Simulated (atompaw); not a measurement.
# A PAW (atompaw) potential for Gd, from input to tests

Do these settings give a usable potential? It is generated, then checked for scattering, ghosts and hardness.

Method: atompaw 4.2.0.5, PBE, scalar-relativistic.

### Step 1. The design

The settings as typed:

```
element                 : gadolinium (Gd, Z = 64)
type                    : PAW
frozen core             : [Kr] 4d10
valence charge          : 18
reference configuration : 4f7 5s2 5p6 5d1 6s1.5 6p0 (charge +0.5)
partial waves           : 5s (bound): rc 2.40 bohr; 6s (bound): rc 2.05 bohr; 5p (bound): rc 1.90 bohr; 6p (bound, empty): rc 2.80 bohr; 5d (bound): rc 2.75 bohr; 5d channel at 2.55 Ry: rc 2.75 bohr; 4f (bound): rc 1.00 bohr; 4f channel at -0.55 Ry: rc 1.00 bohr
local potential         : bessel scheme, radius 2.70 bohr
core correction         : smooth core density matched at 2.80 bohr
augmentation charge     : besselshape compensation charge, radius 2.80 bohr; PAW radius 2.80 bohr; waves and projectors: custom rrkj vanderbiltortho
```

### Step 2. The generation run

Gd.input reads:

```
Gd 64
GGA-PBE scalarrelativistic loggrid 2001 logderivrange -6 5 276
6 6 5 4 0 0
6 0 1.5
6 1 0
5 2 1
4 3 7
0 0 0
c
c
c
c
v
v
c
c
c
v
v
c
c
v
v
3
2.80 2.80 2.70 2.80
n
n
y
2.55
n
y
-0.55
n
custom rrkj vanderbiltortho besselshape
bessel
2.40
2.05
1.90
2.80
2.75
2.75
1.00
1.00
PWSCFOUT
UPFDX 0.0125d0 UPFXMIN -7.d0 UPFZMESH 64.d0
END
```

Started as:

```console
$ atompaw < Gd.input > Gd.log
```

What the program wrote to the file Gd (summary file):

```text
 Completed calculations for Gd (AE)

 Exchange-correlation type: GGA, Perdew-Burke-Ernzerhof

 Radial integration grid is logarithmic 
 r0 =   1.0575335E-04 h =   6.7682145E-03   n =      2001 rmax =   8.0000000E+01

 Scalar relativistic calculation

 AEatom converged in  33 iterations
   nz     =  64.00
   delta  =       6.518832075568E-15

 All Electron Orbital energies:         
  n  l      occupancy      energy
  1  0      2.0000000E+00 -3.6828695E+03
  2  0      2.0000000E+00 -6.0827393E+02
  3  0      2.0000000E+00 -1.3502253E+02
  4  0      2.0000000E+00 -2.7374807E+01
  5  0      2.0000000E+00 -3.8775544E+00
  6  0      1.5000000E+00 -4.8660551E-01
  2  1      6.0000000E+00 -5.4128476E+02
  3  1      6.0000000E+00 -1.1427351E+02
  4  1      6.0000000E+00 -2.0536109E+01
  5  1      6.0000000E+00 -2.2255943E+00
  6  1      0.0000000E+00 -2.5316828E-01
  3  2      1.0000000E+01 -8.6898508E+01
  4  2      1.0000000E+01 -1.1078642E+01
  5  2      1.0000000E+00 -3.9265387E-01
  4  3      7.0000000E+00 -8.6067224E-01

 Total energy
   Total                    :   -22542.04280444866163

 ---
 Completed calculations for Gd (SC)

 Exchange-correlation type: GGA, Perdew-Burke-Ernzerhof

 Radial integration grid is logarithmic 
 r0 =   1.0575335E-04 h =   6.7682145E-03   n =      2001 rmax =   8.0000000E+01

 Scalar relativistic calculation

 SCatom converged in   4 iterations
   nz     =  64.00
   delta  =       5.672587523607E-16

 Valence Electron Orbital energies:         
  n  l      occupancy      energy
   5  0      2.0000000E+00 -3.8775544E+00
   6  0      1.5000000E+00 -4.8660551E-01
   5  1      6.0000000E+00 -2.2255943E+00
   6  1      0.0000000E+00 -2.5316828E-01
   5  2      1.0000000E+00 -3.9265387E-01
   4  3      7.0000000E+00 -8.6067225E-01

 Total energy
   Total                    :   -22542.04280444692267
   Valence                  :     -682.75790143190738

 PAW parameters: 
       lmax =            3
         rc =    2.8058992876831548     
        irc =         1506
   rc_shape =    2.8058992876831548     
    rc_vloc =    2.7125298392945290     
    rc_core =    2.8058992876831548     
   Vloc: truncated form - Vps(r)=A.sin(qr)/r for r<rc
   Projector type: RRKJ pseudization + Vanderbilt ortho.
   Bessel compensation charge shape zeroed at rc

 Number of basis functions     8
 No.   n  nodes  l      Energy         Cp coeff         Occ
  1    5    4    0   -0.3877554E+01 -0.5211479E+00  0.2000000E+01
  2    6    5    0   -0.4866055E+00 -0.4977462E+01  0.1500000E+01
  3    5    3    1   -0.2225594E+01 -0.1121194E+01  0.6000000E+01
  4    6    4    1   -0.2531683E+00 -0.3635309E+01  0.0000000E+00
  5    5    2    2   -0.3926539E+00  0.1500455E+01  0.1000000E+01
  6  999    3    2    0.2550000E+01  0.3715372E+01  0.0000000E+00
  7    4    0    3   -0.8606722E+00 -0.8093963E+01  0.7000000E+01
  8  999    1    3   -0.5500000E+00 -0.8497141E+01  0.0000000E+00

 Eigenvalues of overlap operator (in the basis of projectors):
    1        2.81882774E-02
    2        1.99719492E-01
    3        1.23090200E+00
    4        1.91269875E+00
    5        1.13214726E+01
    6        1.13901216E+01
    7        2.50301086E+01
    8        8.56083999E+01

 Orbital leakage outside PAW augmentation regions
   orb  is_core?  %out_of_sphere
   1 0    T           0.00
   2 0    T           0.00
   3 0    T           0.00
   4 0    T           0.00
   5 0    F           0.55
   6 0    F          78.73
   2 1    T           0.00
   3 1    T          -0.00
   4 1    T           0.00
   5 1    F           2.85
   6 1    F          93.17
   3 2    T           0.00
   4 2    T           0.00
   5 2    F          38.02
   4 3    F           0.62

 Summary of PAW energies
   Total valence energy     :   -682.76016592134420
   Smooth energy            :    129.67942641847344
   One center               :   -812.43959233981764
   Smooth kinetic           :    128.78480975758828
   Vloc energy              :     20.22270232165651
   Smooth exch-corr         :    -21.75654847428341
   One-center xc            :   -475.12276777474898
```

It took 11 s on 1 thread, shared host.

Partial waves on a coarse radial grid (AE all-electron, PS pseudo):

```tsv
r (bohr)	6p AE	6p PS
0.108	0.0240	0.0151
0.215	0.0682	0.0583
0.323	-0.0543	0.1263
0.431	-0.1248	0.2123
0.538	-0.1046	0.3073
0.646	-0.0322	0.4041
0.754	0.0524	0.4928
0.862	0.1259	0.5654
0.969	0.1784	0.6154
1.077	0.2089	0.6393
1.185	0.2188	0.6350
1.292	0.2115	0.6037
1.400	0.1907	0.5479
1.508	0.1598	0.4726
1.615	0.1222	0.3848
1.723	0.0798	0.2889
1.831	0.0349	0.1920
1.938	-0.0106	0.1001
2.046	-0.0563	0.0154
2.154	-0.1008	-0.0590
2.262	-0.1437	-0.1225
2.369	-0.1841	-0.1752
2.477	-0.2225	-0.2198
2.585	-0.2584	-0.2580
2.692	-0.2913	-0.2913
2.800	-0.3219	-0.3219
```

### Step 3. Logarithmic derivatives

Taken from the files of the generation run. The phase is arctan(r·u′/u) with u = r·R, unwrapped, with energies in Ry. A pole is an energy at which the radial function vanishes at the test radius. The pseudo phase is shifted by a multiple of π to meet the all-electron one at the reference energy. Levels narrower than the energy grid can be missing from the poles. The last column is the largest difference on the grid between −1 and +1 Ry.

```tsv
channel	radius (bohr)	reference (Ry)	poles AE	poles PS	window around the reference with phases within 0.05 rad (Ry)	largest difference near zero (rad)
s	2.81	-0.49	-3.81, 2.65	-3.81, 2.63	the whole range	0.001
p	2.81	-0.25	-2.03, 4.08	-2.03, 4.96	below 0.9	0.054
d	2.81	-0.39	0.45	0.46	the whole range	0.003
f	2.81	-0.86	-0.83, 3.41	-0.83, 3.71	below 1.3	0.013
```

Phases (rad) along the scan:

```tsv
E (Ry)	p AE	p PS	d AE	d PS
-6.00	1.409	1.411	1.419	1.421
-5.52	1.400	1.401	1.412	1.413
-5.04	1.389	1.390	1.404	1.405
-4.56	1.375	1.376	1.394	1.396
-4.08	1.356	1.357	1.382	1.384
-3.60	1.327	1.329	1.367	1.369
-3.12	1.274	1.276	1.348	1.350
-2.64	1.083	1.085	1.323	1.325
-2.16	-1.432	-1.432	1.285	1.287
-1.68	-1.711	-1.710	1.221	1.224
-1.20	-1.795	-1.795	1.083	1.086
-0.72	-1.872	-1.871	0.550	0.553
-0.24	-1.979	-1.979	-1.085	-1.085
0.24	-2.184	-2.182	-1.499	-1.497
0.72	-2.716	-2.691	-1.636	-1.635
1.20	-3.740	-3.675	-1.728	-1.726
1.68	-4.270	-4.222	-1.825	-1.823
2.16	-4.471	-4.433	-1.974	-1.973
2.64	-4.572	-4.537	-2.322	-2.322
3.12	-4.634	-4.599	-3.340	-3.326
3.60	-4.678	-4.641	-4.159	-4.141
4.08	-4.713	-4.671	-4.422	-4.407
4.56	-4.743	-4.696	-4.537	-4.523
```

### Step 4. Plane-wave convergence, by spherical Bessel functions

This step uses the generator's waves and projectors in a separate script. Basis: spherical Bessel functions vanishing at 20 bohr, q² up to the cutoff; potential fixed at the reference.

All-electron valence levels (Ry): 5s -3.8776, 6s -0.4866, 5p -2.2256, 6p -0.2532, 5d -0.3927, 4f -0.8607. The lowest levels of each channel (Ry) by cutoff; the last column sums, over occupied levels, occupation times the distance from the level at 400 Ry. A positive value at high cutoff is not a bound level.

```tsv
cutoff (Ry)	s #1	s #2	p #1	p #2	d #1	f #1	Σ f·Δε (mRy)
8	-3.8727	-0.4638	-2.1445	-0.2079	-0.3645	0.0154	6690.4
25	-3.8775	-0.4865	-2.2253	-0.2530	-0.3926	0.0153	6132.9
50	-3.8775	-0.4866	-2.2256	-0.2532	-0.3927	0.0151	6129.8
100	-3.8776	-0.4866	-2.2256	-0.2532	-0.3927	-0.7704	631.3
180	-3.8776	-0.4866	-2.2256	-0.2532	-0.3927	-0.8586	13.7
200	-3.8776	-0.4866	-2.2256	-0.2532	-0.3927	-0.8598	5.5
300	-3.8776	-0.4866	-2.2256	-0.2532	-0.3927	-0.8605	0.6
400	-3.8776	-0.4866	-2.2256	-0.2532	-0.3927	-0.8605	0.0
```

The sum stays within 10 mRy from 200 Ry and within 1 mRy from 300 Ry. The sum leaves out empty levels, which can need more. Ghost test: no level below the all-electron spectrum of its channel (s, p, d, f tested).

### Step 5. What came out

```
                                                quantity                                              value
               cutoffs for 10 and 1 mRy, occupied levels                                  200 Ry and 300 Ry
                                            bound ghosts                                         none found
largest phase difference near zero energy, channels read                                          0.054 rad
         lowest eigenvalue of the overlap (Bessel basis)                                          0.030 (p)
        share of valence orbitals outside the PAW sphere  5s 1 %, 6s 79 %, 5p 3 %, 6p 93 %, 5d 38 %, 4f 1 %
                                                UPF file                                            written
```

**Reading.** The potential is very hard: the looser tolerance needs 200 Ry. The slowest occupied level is 4f: taken alone it needs 200 Ry to come within 1 mRy, against 21 Ry for 5p. No bound ghost shows below the valence levels. Near zero energy the largest phase difference among the channels read is 0.05 rad, in the p channel. All of this concerns the isolated atom, not yet a solid.
